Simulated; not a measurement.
# NiGeO3: one candidate of a structure search

Aim: relax a trial structure of NiGeO3 and see where it ends.

Computed with an electronic-structure code (DFT PBE, scalar-relativistic, plane waves, PAW, unless a step's input says otherwise).

## Step 1: The starting structure

Symmetry: Pm-3m, No. 221, cubic system. The conventional cell has a = 3.670 Å, b = 3.670 Å, c = 3.670 Å, α = 90.00°, β = 90.00°, γ = 90.00°. Ni (site symmetry m-3m) has 6 O at 1.84 Å as nearest neighbours. Around Ge (site symmetry m-3m) lie 12 O at 2.60 Å. Around O (site symmetry 4/mmm) lie 2 Ni at 1.84 Å and 4 Ge at 2.60 Å.

Structure file:

```cif
data_structure
_symmetry_space_group_name_H-M 'P 1'
_symmetry_Int_Tables_number 1
_cell_length_a 3.6702
_cell_length_b 3.6702
_cell_length_c 3.6702
_cell_angle_alpha 90.000
_cell_angle_beta 90.000
_cell_angle_gamma 90.000
_cell_volume 49.44
loop_
_atom_site_label
_atom_site_type_symbol
_atom_site_fract_x
_atom_site_fract_y
_atom_site_fract_z
_atom_site_occupancy
Ni1 Ni 0.50000 0.50000 0.50000 1
Ge1 Ge 0.00000 0.00000 0.00000 1
O1 O 0.50000 0.50000 0.00000 1
O2 O 0.00000 0.50000 0.50000 1
O3 O 0.50000 0.00000 0.50000 1
```

The cell is invented: species swapped into a database cell of NdCrO3 (Pm-3m, No. 221), with Ge on the Nd sites and Ni on the Cr sites. The dimensions are guesses.

## Step 2: A first look at the guess

The input, input.yaml:

```yaml
crystal:
  lattice:
    - [3.67017277, 0.0, 0.0]
    - [0.0, 3.67017277, 0.0]
    - [0.0, 0.0, 3.67017277]
  atoms:
    - { symbol: Ni, position: [0.5, 0.5, 0.5], spin: 2.0 }
    - { symbol: Ge, position: [0.0, 0.0, 0.0] }
    - { symbol: O, position: [0.5, 0.5, 0.0] }
    - { symbol: O, position: [0.0, 0.5, 0.5] }
    - { symbol: O, position: [0.5, 0.0, 0.5] }
basis:
  ecutwfc: 420
kpoints:
  mp_grid: { grid: [6, 6, 6] }
hamiltonian:
  xc: pbe
scf:
  occupations: { method: gaussian, width: 0.1 }
  lower_state_search: "off"
output:
  forces: true
  stress: true
  eigenvalues: true
  populations: true
magnetization:
  spin_polarized: true
```

The run is started by

```console
$ dft run input.yaml --threads 1 --pin off --max-ram 2560MiB --backend cpu --events-out ev --progress --plain --runs-dir out
```

Output (excerpt; [...] marks lines left out):

```text
Warning: RAYON_NUM_THREADS=1 ignored (pool sized by the plan → 1); use --threads N
[...]
Pseudopotentials: kind: paw
Pseudopotential: Ni, paw, valence charge 18, recommended cutoff 420 eV (normal), Ni.paw
Pseudopotential: Ge, paw, valence charge 14, recommended cutoff 420 eV (normal), Ge.paw
Pseudopotential: O, paw, valence charge 6, recommended cutoff 420 eV (normal), O.paw
Functional definition: PBE
[...]
Crystal: 5 atoms, lattice volume = 49.438 Å³
Basis set: ecut = 420 eV, 949 PW (Γ), exchange–correlation on 50×50×50 points (8 copies of the dense FFT grid, shifted against one another)
Bands: 32, of which v1, the nominal top of the filled ones, is band 25 counted from 1 (24 counted from 0)
Symmetry: 48 space group operations
Space group: Pm-3m (ITA 221), of the structure as read, at distance tolerance 3.7e-5 Å
Magnetic group: BNS 221.92 (UNI 1594), of the structure as read, at distance tolerance 3.7e-5 Å
k-points: 20 of 216
[...]
Starting moments: Σ|m| = 2 μB on 1 of 5 sites
[...]
SCF iter   1: F=—  HF=-11834.521458 eV  |F-HF|=—  |Δ(HF+E_count)|=         —  Δρ=2.42e-1 (↑3.90e-2 ↓2.42e-1)  dr2=2.86e1  dr2_m=5.41e0  M=0.589 μB ∫|m|=0.590 μB  β_m=0.30  ethr=3.10e-3  ⟨swp⟩=4.8  Hψ=4579  notcnv=0  defer=9
[...]
spin=Collinear: Kerker preconditioning applied to the charge; magnetization (m = ρ↑ − ρ↓) channel mixes plain (no charge-response kernel on spin).
[...]
WARN: the starting moments were not kept: the SCF closed with an absolute magnetisation of 4.5e-5 μB, where they sum to 2 μB in size (1 site). That is at most 0.1 of that sum. Measured as dr2_m measures the in/out step, that magnetisation stands 1.0e-9 eV from none, at or under the [...]
SCF converged after 19 iterations
Magnetization: 0.0000 μB (25.0000 up, 25.0000 down)
Absolute magnetization: 0.0000 μB (∫|ρ↑−ρ↓|, with the PAW one-centre terms)
Spin contamination: 0.0000 ħ² per cell (⟨S²⟩ above its minimum at these occupations)
Per-site moments (μB) at R_I (Å): [(1.5133296171772393e-5, 0.7569731338125001), (4.007898811053515e-6, 1.0705216721897013), (7.007122176566012e-6, 0.7569731338125001), (7.0071221763892965e-6, 0.7569731338125001), (7.007122176791926e-6, 0.7569731338125001)]
Free energy (F): -11831.656495 eV
[...]
E sigma→0 (E₀):  -11831.644876 eV
Entropy (-TS):   -0.023238 eV (-4.648 meV/atom)
Fermi energy:    10.846482 eV
[...]
--- Forces (eV/Å), atoms counted from 1 ---
  atom   1  Ni     0.00000000     0.00000000    -0.00000000
  atom   2  Ge    -0.00000000    -0.00000000     0.00000000
  atom   3  O      0.00000000    -0.00000000     0.00000000
  atom   4  O      0.00000000     0.00000000    -0.00000000
  atom   5  O      0.00000000    -0.00000000     0.00000000
[...]
--- Stress (GPa, compression-positive) ---
        8.267016      -0.000000       0.000000
        0.000000       8.267016       0.000000
        0.000000       0.000000       8.267016
  P = ⅓ Tr σ = 8.2670 GPa (82.670 kbar)
--- Band table (eV; the first three rows and the last of 40) ---
[...]
--- Löwdin populations: 5 sites ---
  site symbol       q [e]    m [muB]
     0     Ni     16.7162     0.0000
     1     Ge     13.1612     0.0000
     2      O      6.6539     0.0000
     3      O      6.6539     0.0000
     4      O      6.6539     0.0000
  spilling = 0.003216 (of n_electrons = 50.000000)
```

It took 5.4 s on 1 thread of Intel Xeon Platinum 8375C at 2.90GHz (Ice Lake), shared host; peak memory 0.41 GiB.

By site:

```csv
atom,Löwdin electrons
Ni1,16.72
Ge2,13.16
O3,6.65
O4,6.65
O5,6.65
```

The Löwdin counts miss 0.16 of the 50 electrons, which the atomic orbitals do not span, so they are no charges.

Read-out: pressure 8.3 GPa, largest force 0.00 eV/Å, gap on this mesh none (metal). A cheap, loose relaxation comes first.

## Step 3: Coarse relaxation

Changes to input.yaml since step 2:

```diff
@@ -27 +27,6 @@
   spin_polarized: true
+relax:
+  adjacent_minimum: "off"
+  f_tol: 0.04
+  max_steps: 70
+  cell: { stress_tol: 0.4 }
```

The run is started by

```console
$ dft run input.yaml --threads 1 --pin off --max-ram 2560MiB --backend cpu --events-out ev --progress --plain --runs-dir out
```

Output:

```text
Warning: RAYON_NUM_THREADS=1 ignored (pool sized by the plan → 1); use --threads N
Engine: dft, x86_64-unknown-linux-gnu
[... 5 set-up lines as earlier in the session ...]
  parameter kappa = 0.804
  parameter beta = 0.06672455060314922
  exchange = pbe_x(kappa = kappa, mu = beta*pi^2/3)
  correlation = pbe_c(beta = beta)
Crystal: 5 atoms, lattice volume = 49.438 Å³
Basis set: ecut = 420 eV, 949 PW (Γ), exchange–correlation on 50×50×50 points (8 copies of the dense FFT grid, shifted against one another)
Bands: 32, of which v1, the nominal top of the filled ones, is band 25 counted from 1 (24 counted from 0)
[... 2 set-up lines as earlier in the session ...]
Magnetic group: BNS 221.92 (UNI 1594), of the structure as read, at distance tolerance 3.7e-5 Å
k-points: 20 of 216
Non-local potential: Ni, projectors of the file, l = 0: 3, l = 1: 2, l = 2: 3, l = 3: 1
Non-local potential: Ge, projectors of the file, l = 0: 2, l = 1: 2, l = 2: 3, l = 3: 1
Non-local potential: O, projectors of the file, l = 0: 2, l = 1: 2, l = 2: 1
PAW form: soft (Blöchl's): semilocal exchange-correlation on the pseudo side does not see the compensation charge
PAW one-centre angular grid: Ni, 590 points (default); XC on 64 Gauss nodes
PAW one-centre angular grid: Ge, 590 points (default); XC on 64 Gauss nodes
PAW one-centre angular grid: O, 110 points (default); XC on 64 Gauss nodes
Initial density: superposition of atomic densities (chi_scale 0.1, normalization cell, long waves kept (reshape's long-wave potential 0.01 eV rms))
Starting moments: Σ|m| = 2 μB on 1 of 5 sites
Initial wavefunctions: pseudopotential atomic-orbital guess
Functional: x = pbe(κ = 0.804, μ = 0.2195149727645171), c = pbe(β = 0.06672455060314922)
SCF iter   1: F=—  HF=-11834.521458 eV  |F-HF|=—  |Δ(HF+E_count)|=         —  Δρ=2.42e-1 (↑3.90e-2 ↓2.42e-1)  dr2=2.86e1  dr2_m=5.41e0  M=0.589 μB ∫|m|=0.590 μB  β_m=0.30  ethr=3.10e-3  ⟨swp⟩=4.8  Hψ=4579  notcnv=0  defer=9
preconditioner: auto → Kerker (q_TF=auto, 2.733 Å⁻¹)  [metal: Δε(μ)=0.009 eV  Ē_g=17.370 eV  σ=0.100 eV  W_gap=0.05  n_scr=18 (ndim 8)  ℏωp=34.2 eV  f_vac=0.000  D(μ)=6.69/eV (n_scr^D=92)]
spin=Collinear: Kerker preconditioning applied to the charge; magnetization (m = ρ↑ − ρ↓) channel mixes plain (no charge-response kernel on spin).
SCF iter   2: F=—  HF=-11832.163674 eV  |F-HF|=—  |Δ(HF+E_count)|=    2.36e0  Δρ=1.21e-1 (↑1.21e-1 ↓5.34e-2)  dr2=7.27e0  dr2_m=8.07e-1  M=1.501 μB ∫|m|=1.520 μB  β_m=0.30  ethr=3.10e-3  ⟨swp⟩=3.2  Hψ=3036  notcnv=0  defer=67
SCF iter   3: F=—  HF=-11831.302634 eV  |F-HF|=—  |Δ(HF+E_count)|=   8.61e-1  Δρ=9.03e-2 (↑7.03e-2 ↓9.03e-2)  dr2=9.56e-1  dr2_m=2.68e0  M=0.931 μB ∫|m|=0.954 μB  β_m=0.30  ethr=3.10e-3  ⟨swp⟩=2.9  Hψ=2811  notcnv=0  defer=72
Mixer restart at iter 3: flushing history
spin-set hold released at iteration 3 (the charge has settled, or the pull on large starting moments outlasts its swing): the magnetisation degrees of freedom join the quasi-Newton model from the next iteration; the mixer history was flushed
SCF iter   4: F=—  HF=-11831.375945 eV  |F-HF|=—  |Δ(HF+E_count)|=   7.33e-2  Δρ=6.15e-2 (↑6.15e-2 ↓5.36e-2)  dr2=3.41e-1  dr2_m=1.34e0  M=0.961 μB ∫|m|=0.981 μB  β_m=0.64  ethr=1.91e-3  ⟨swp⟩=1.9  Hψ=1572  notcnv=0  defer=72
SCF iter   5: F=—  HF=-11832.283092 eV  |F-HF|=—  |Δ(HF+E_count)|=   9.07e-1  Δρ=1.07e-1 (↑3.45e-2 ↓1.07e-1)  dr2=6.94e0  dr2_m=6.66e-1  M=0.572 μB ∫|m|=0.586 μB  β_m=0.35  ethr=6.82e-4  ⟨swp⟩=2.9  Hψ=2578  notcnv=0  defer=72  recentre
SCF iter   6: F=—  HF=-11831.579864 eV  |F-HF|=—  |Δ(HF+E_count)|=   7.03e-1  Δρ=3.57e-2 (↑3.57e-2 ↓1.45e-2)  dr2=1.56e-1  dr2_m=2.64e-1  M=0.585 μB ∫|m|=0.641 μB  β_m=0.72  ethr=6.82e-4  ⟨swp⟩=2.9  Hψ=2791  notcnv=0  defer=70
SCF iter   7: F=—  HF=-11831.649319 eV  |F-HF|=—  |Δ(HF+E_count)|=   6.95e-2  Δρ=6.78e-3 (↑6.69e-3 ↓6.78e-3)  dr2=3.49e-2  dr2_m=4.22e-3  M=0.230 μB ∫|m|=0.250 μB  β_m=0.78  ethr=3.11e-4  ⟨swp⟩=2.0  Hψ=1982  notcnv=0  defer=72
SCF iter   8: F=—  HF=-11831.656205 eV  |F-HF|=—  |Δ(HF+E_count)|=   6.89e-3  Δρ=8.31e-3 (↑2.61e-3 ↓8.31e-3)  dr2=3.22e-2  dr2_m=6.70e-3  M=0.229 μB ∫|m|=0.241 μB  β_m=0.89  ethr=6.99e-5  ⟨swp⟩=2.0  Hψ=1711  notcnv=0  defer=72
SCF iter   9: F=—  HF=-11831.658449 eV  |F-HF|=—  |Δ(HF+E_count)|=   2.24e-3  Δρ=7.64e-3 (↑1.94e-3 ↓7.64e-3)  dr2=2.89e-2  dr2_m=4.47e-3  M=0.204 μB ∫|m|=0.212 μB  β_m=0.80  ethr=6.44e-5  ⟨swp⟩=1.0  Hψ=1352  notcnv=0  defer=74
SCF iter  10: F=—  HF=-11831.656067 eV  |F-HF|=—  |Δ(HF+E_count)|=   2.38e-3  Δρ=2.48e-3 (↑1.42e-3 ↓2.48e-3)  dr2=6.83e-4  dr2_m=1.58e-3  M=0.175 μB ∫|m|=0.180 μB  β_m=0.80  ethr=5.79e-5  ⟨swp⟩=2.0  Hψ=1366  notcnv=0  defer=74
SCF iter  11: F=—  HF=-11831.656461 eV  |F-HF|=—  |Δ(HF+E_count)|=   3.93e-4  Δρ=1.28e-3 (↑1.28e-3 ↓6.50e-4)  dr2=3.95e-4  dr2_m=3.61e-4  M=0.132 μB ∫|m|=0.136 μB  β_m=0.90  ethr=1.37e-6  ⟨swp⟩=2.2  Hψ=2119  notcnv=0  defer=74
SCF iter  12: F=—  HF=-11831.656876 eV  |F-HF|=—  |Δ(HF+E_count)|=   4.15e-4  Δρ=9.44e-4 (↑9.44e-4 ↓5.13e-4)  dr2=1.90e-4  dr2_m=1.47e-4  M=0.025 μB ∫|m|=0.027 μB  β_m=0.85  ethr=7.90e-7  ⟨swp⟩=2.0  Hψ=2110  notcnv=0  defer=74
SCF iter  13: F=—  HF=-11831.656839 eV  |F-HF|=—  |Δ(HF+E_count)|=   3.67e-5  Δρ=3.84e-4 (↑3.84e-4 ↓2.81e-4)  dr2=5.10e-5  dr2_m=3.34e-5  M=0.041 μB ∫|m|=0.043 μB  β_m=0.87  ethr=3.80e-7  ⟨swp⟩=2.0  Hψ=1991  notcnv=0  defer=74
SCF iter  14: F=—  HF=-11831.656490 eV  |F-HF|=—  |Δ(HF+E_count)|=   3.49e-4  Δρ=1.82e-4 (↑1.82e-4 ↓1.57e-4)  dr2=2.16e-5  dr2_m=6.19e-6  M=0.016 μB ∫|m|=0.016 μB  β_m=0.94  ethr=1.02e-7  ⟨swp⟩=2.0  Hψ=2053  notcnv=0  defer=74
SCF iter  15: F=—  HF=-11831.656496 eV  |F-HF|=—  |Δ(HF+E_count)|=   5.87e-6  Δρ=9.22e-5 (↑9.22e-5 ↓8.14e-5)  dr2=1.03e-5  dr2_m=1.61e-7  M=0.002 μB ∫|m|=0.002 μB  β_m=0.84  ethr=4.32e-8  ⟨swp⟩=2.0  Hψ=1986  notcnv=0  defer=74
SCF iter  16: F=—  HF=-11831.656495 eV  |F-HF|=—  |Δ(HF+E_count)|=   9.19e-7  Δρ=3.79e-5 (↑3.79e-5 ↓3.66e-5)  dr2=1.96e-6  dr2_m=4.26e-8  M=0.001 μB ∫|m|=0.001 μB  β_m=0.92  ethr=2.06e-8  ⟨swp⟩=1.0  Hψ=1204  notcnv=0  defer=74
SCF iter  17: F=—  HF=-11831.656495 eV  |F-HF|=—  |Δ(HF+E_count)|=   1.48e-7  Δρ=1.03e-5 (↑8.38e-6 ↓1.03e-5)  dr2=1.13e-7  dr2_m=6.21e-9  M=0.001 μB ∫|m|=0.001 μB  β_m=0.79  ethr=3.93e-9  ⟨swp⟩=1.0  Hψ=1204  notcnv=0  defer=74
iter 18 did not close the SCF: its close was put off for a magnetic moment that had not settled (scf_convergence_deferred on its scf_iter line)
SCF iter  18: F=-11831.656495 eV  HF=-11831.656495 eV  |F-HF|=1.19e-9  |Δ(HF+E_count)|=   3.29e-9  Δρ=1.55e-6 (↑1.55e-6 ↓1.04e-6)  dr2=1.45e-9  dr2_m=1.74e-10  M=0.000 μB ∫|m|=0.000 μB  β_m=0.75  ethr=2.00e-10  ⟨swp⟩=8.3  Hψ=4643  notcnv=0
iter 19 did not close the SCF: its close was put off until two iterations running show no level that it waits for move by more than its bar (scf_convergence_deferred on its scf_iter line)
SCF iter  19: F=-11831.656495 eV  HF=-11831.656495 eV  |F-HF|=3.27e-11  |Δ(HF+E_count)|=  2.00e-11  Δρ=3.94e-7 (↑2.89e-7 ↓3.94e-7)  dr2=1.52e-10  dr2_m=2.68e-11  M=0.000 μB ∫|m|=0.000 μB  β_m=0.83  ethr=2.91e-12  ⟨swp⟩=1.0  Hψ=3393  notcnv=0
SCF iter  20: F=-11831.656495 eV  HF=-11831.656495 eV  |F-HF|=1.29e-10  |Δ(HF+E_count)|=  7.64e-11  Δρ=3.13e-7 (↑3.13e-7 ↓2.99e-7)  dr2=1.51e-10  dr2_m=3.24e-12  M=0.000 μB ∫|m|=0.000 μB  ethr=1.00e-12  ⟨swp⟩=1.0  Hψ=2920  notcnv=0
WARN: the starting moments were not kept: the SCF closed with an absolute magnetisation of 1.5e-5 μB, where they sum to 2 μB in size (1 site). That is at most 0.1 of that sum. Measured as dr2_m measures the in/out step, that magnetisation stands 1.2e-10 eV from none, at or under the dr2_threshold of 1.0e-7 eV: it is no larger than a step whose dr2_m would equal this threshold. The system may hold no moment; this SCF shows only that its start led to no more than that. To try another start: raise the starting moments (crystal.atoms[].spin, magnetization.per_species, magnetization.initial_magnetization, or on a non-collinear deck that types none of these the spinor_matrix: blocks that start its atoms; where the total moment is fixed, keep their sum and leave initial_magnetization as it is; typed ones take the place of any that the run laid by itself, positive ones on a crystal's lanthanoids without a Hubbard term where scf.initial_density.shell_occupations: [] is typed) or, if the notice of its spin-set hold's release reads "site moments contracting" or "site moments show no strong build", lengthen the hold (scf.mixing.spin_hold: { on: { confirm: 4 } }). Each may lead to a state that holds a moment. A second SCF, from the converged charge density, with the starting moments and any scf.initial_density.shell_occupations laid on it anew, would have followed, and was not run: the deck does not ask for one (magnetization.retry_lost_moments is false, the default). To let it run, set magnetization.retry_lost_moments: true and run the deck again, where that key's refused combinations let it; where memory then withholds it, that run's warning says so.
SCF 1 converged in 20 iterations: F = -11831.656495 eV  dr2 = 1.51e-10
relax step   1: F+E_penalty+E_count = -11831.65649494 eV  Δ(F+E_penalty+E_count) = +0.000e0 eV  max|allowed force component| = 1.704e-29 eV/Å  Δτ_max = 0.0000 Å  P = +8.267 GPa  Ω = 49.438 Å³  (20 SCF iters, dr2 threshold 1.00e-7 eV, accepted)
[... 26 lines left out ...]
relax step   2: F+E_penalty+E_count = -11831.69336545 eV  Δ(F+E_penalty+E_count) = -3.687e-2 eV  max|allowed force component| = 7.113e-30 eV/Å  Δτ_max = 0.0000 Å  P = +3.483 GPa  Ω = 50.614 Å³  energy of the carried Pulay correction = -5.930e-3 eV  (13 SCF iters, dr2 threshold 5.00e-7 eV, accepted)
[... 22 lines left out ...]
relax step   3: F+E_penalty+E_count = -11831.69909391 eV  Δ(F+E_penalty+E_count) = -5.728e-3 eV  max|allowed force component| = 3.513e-29 eV/Å  Δτ_max = 0.0000 Å  P = +0.203 GPa  Ω = 51.507 Å³  energy of the carried Pulay correction = -1.034e-2 eV  (13 SCF iters, dr2 threshold 5.00e-7 eV, accepted)
[... 12 lines left out ...]
relax step   4: F+E_penalty+E_count = -11831.71188630 eV  Δ(F+E_penalty+E_count) = -1.279e-2 eV  max|allowed force component| = 6.669e-29 eV/Å  Δτ_max = 0.0000 Å  P = +0.619 GPa  Ω = 51.507 Å³  stress off target by 6.19e-1 GPa  SCF on the basis re-selected at this cell (its energy is not comparable with the rows above)  (6 SCF iters)
[... 23 lines left out ...]
relax step   5: F+E_penalty+E_count = -11831.71138309 eV  Δ(F+E_penalty+E_count) = +5.032e-4 eV  max|allowed force component| = 5.112e-29 eV/Å  Δτ_max = 0.0000 Å  P = +0.047 GPa  Ω = 51.678 Å³  energy of the carried Pulay correction = -8.591e-4 eV  (11 SCF iters, dr2 threshold 5.00e-7 eV, accepted)
[... 14 lines left out ...]
relax step   6: F+E_penalty+E_count = -11831.71232854 eV  Δ(F+E_penalty+E_count) = -9.454e-4 eV  max|allowed force component| = 2.177e-29 eV/Å  Δτ_max = 0.0000 Å  P = +0.059 GPa  Ω = 51.678 Å³  stress off target by 5.92e-2 GPa  SCF on the basis re-selected at this cell (its energy is not comparable with the rows above)  (7 SCF iters)
basis re-selected at this cell: Δ(F+E_penalty+E_count) = -9.454e-4 eV, ΔP = +0.012 GPa vs the last step (what re-selecting the basis moved, of the pressure what is left beyond the Pulay correction that the steps carried, after the strain that the cell walked since its last selection, with what the two solves' SCF thresholds leave and, on support functions, any second-order correction that the steps lacked; it is no measure of the basis error at this ecutwfc). This SCF's stress stands 5.92e-2 GPa from its target on what of the cell is left free (relax.cell.stress_tol is 4.00e-1 GPa) and its largest allowed force component is 2.18e-29 eV/Å (relax.f_tol is 4.00e-2 eV/Å): within both
SCF converged after 7 iterations
Magnetization: -0.0001 μB (25.0000 up, 25.0000 down)
Absolute magnetization: 0.0001 μB (∫|ρ↑−ρ↓|, with the PAW one-centre terms)
Spin contamination: 0.0000 ħ² per cell (⟨S²⟩ above its minimum at these occupations)
Per-site moments (μB) at R_I (Å): [(-2.5533976414760234e-5, 0.7682395926875567), (-4.806592703828008e-6, 1.0864548511307253), (-9.436629863179917e-6, 0.7682395926875567), (-9.43662986358963e-6, 0.7682395926875567), (-9.436629863743642e-6, 0.7682395926875567)]
Free energy (F): -11831.712329 eV
Harris-Foulkes:  -11831.712329 eV  (|F-HF|=7.37e-10)
Internal energy: -11831.688326 eV  (E = F + TS)
E sigma→0 (E₀):  -11831.700327 eV
Entropy (-TS):   -0.024003 eV (-4.801 meV/atom)
Fermi energy:    10.030187 eV
--- Per-component energies (eV) ---
  E_band       = -527.314781
  E_kinetic    = 905.156920
  E_local      = -7309.899118  (includes V_loc(G=0)·N_el)
  E_nonlocal   = 1185.884187
  E_hartree    = 3029.490318
  E_xc         = -378.782171
  E_vxc        = -452.371164  (∫ρ·V_xc dr)
  E_paw        = -4107.269066  (= ΣΔE_a)
  E_vpaw       = -915.072040  (= ΣTr[D̂ρ^β])
  E_aug_tail   = 0.007514  (compensation charges beyond the density's cutoff)
  E_ewald      = -5156.276911
  E_smearing   = -0.024003  (= −TS)
  E_closure    = -0.000000  (closes the sum)
  Σ components = -11831.712329   (vs F -11831.712329, Δ=0.00e0)
--- Forces (eV/Å), atoms counted from 1 ---
  atom   1  Ni     0.00000000    -0.00000000     0.00000000
  atom   2  Ge    -0.00000000    -0.00000000    -0.00000000
  atom   3  O      0.00000000    -0.00000000     0.00000000
  atom   4  O      0.00000000    -0.00000000    -0.00000000
  atom   5  O      0.00000000    -0.00000000    -0.00000000
  max |Σ_I F_I| component: 4.89e-29 eV/Å
--- Stress (GPa, compression-positive) ---
        0.059184      -0.000000       0.000000
       -0.000000       0.059184      -0.000000
        0.000000      -0.000000       0.059184
  P = ⅓ Tr σ = 0.0592 GPa (0.592 kbar)
--- Band table (eV; the first three rows and the last of 40) ---
  k-point 0 ↑: bands = ["-94.2200", "-54.5868", "-54.5868", "-54.5868", "-14.4366", "-14.4366", "-14.4228", "-14.4228", "-14.4228", "-9.1287", "-6.8982", "-6.8982", "4.3416", "4.7847", "4.7847", "4.7847", "7.6647", "7.6647", "7.6647", "8.5749", "8.5749", "8.5749", "8.6849", "8.6849", "8.6849", "8.7834", "8.7834", "16.4236", "16.4236", "16.4236", "19.8483", "19.8483"]
[... 3 lines left out ...]
--- Relaxed structure (4 steps of the walk, 4 accepted, 2 SCFs on fresh bases) ---
  F+E_penalty+E_count = -11831.71232854 eV   max|allowed force component| = 2.177e-29 eV/Å   (the final SCF, on the basis selected at the relaxed cell)
  cell:  # Å, volume = 51.6783 Å³
    - [3.7247980251517907, 3.2901303216615278e-34, -3.2098832406453945e-35]
    - [-6.98149604840373e-34, 3.7247980251517907, 3.209883240645393e-35]
    - [4.81482486096809e-34, 3.209883240645393e-35, 3.7247980251517907]
  atoms:
    - { symbol: Ni, position: [0.49999999999999994, 0.49999999999999994, 0.49999999999999994] }
    - { symbol: Ge, position: [-2.2739246756638117e-35, 2.0498119071556582e-37, 1.8858269545965682e-36] }
    - { symbol: O, position: [0.49999999999999994, 0.49999999999999994, 2.459774288515604e-37] }
    - { symbol: O, position: [3.4983456549216046e-36, 0.49999999999999994, 0.49999999999999994] }
    - { symbol: O, position: [0.49999999999999994, -1.1615600807206891e-36, 0.49999999999999994] }
--- Löwdin populations: 5 sites ---
  site symbol       q [e]    m [muB]
     0     Ni     16.7181    -0.0000
     1     Ge     13.1610    -0.0000
     2      O      6.6540    -0.0000
     3      O      6.6540    -0.0000
     4      O      6.6540    -0.0000
  spilling = 0.003177 (of n_electrons = 50.000000)
```

Run time: 27 s. Hardware: 1 thread of Intel Xeon Platinum 8375C at 2.90GHz (Ice Lake), shared host; peak memory 0.43 GiB.

The steps of the relaxation:

| step | energy from step 1 (eV/cell) | largest force component (eV/Å) | pressure (GPa) | volume (Å³) |
| --- | --- | --- | --- | --- |
| 1 | 0.0000 | 0.0000 | 8.27 | 49.44 |
| 2 | -0.0369 | 0.0000 | 3.48 | 50.61 |
| 3 | -0.0426 | 0.0000 | 0.20 | 51.51 |
| 4 | -0.0554 | 0.0000 | 0.62 | 51.51 |
| 5 | -0.0549 | 0.0000 | 0.05 | 51.68 |
| 6 | -0.0558 | 0.0000 | 0.06 | 51.68 |

Step 1 is the start. Steps 4, 6 each repeat the geometry before them on a plane-wave basis chosen anew, so the energy can jump there without any move.

|  | before | after | change |
| --- | --- | --- | --- |
| a (Å) | 3.670 | 3.725 | +1.5 % |
| b (Å) | 3.670 | 3.725 | +1.5 % |
| c (Å) | 3.670 | 3.725 | +1.5 % |
| volume (Å³/atom) | 9.89 | 10.34 | +4.5 % |
| shortest distance (Å) | 1.835 | 1.862 | +1.5 % |
| space group (0.01 Å) | Pm-3m | Pm-3m | same |

The run keeps the 48 symmetry operations of the start, so it could not have lowered the symmetry.

By site:

```csv
atom,Löwdin electrons
Ni1,16.72
Ge2,13.16
O3,6.65
O4,6.65
O5,6.65
```

The Löwdin counts miss 0.16 of the 50 electrons, which the atomic orbitals do not span, so they are no charges.

(Part 1 of 2 ends here.)
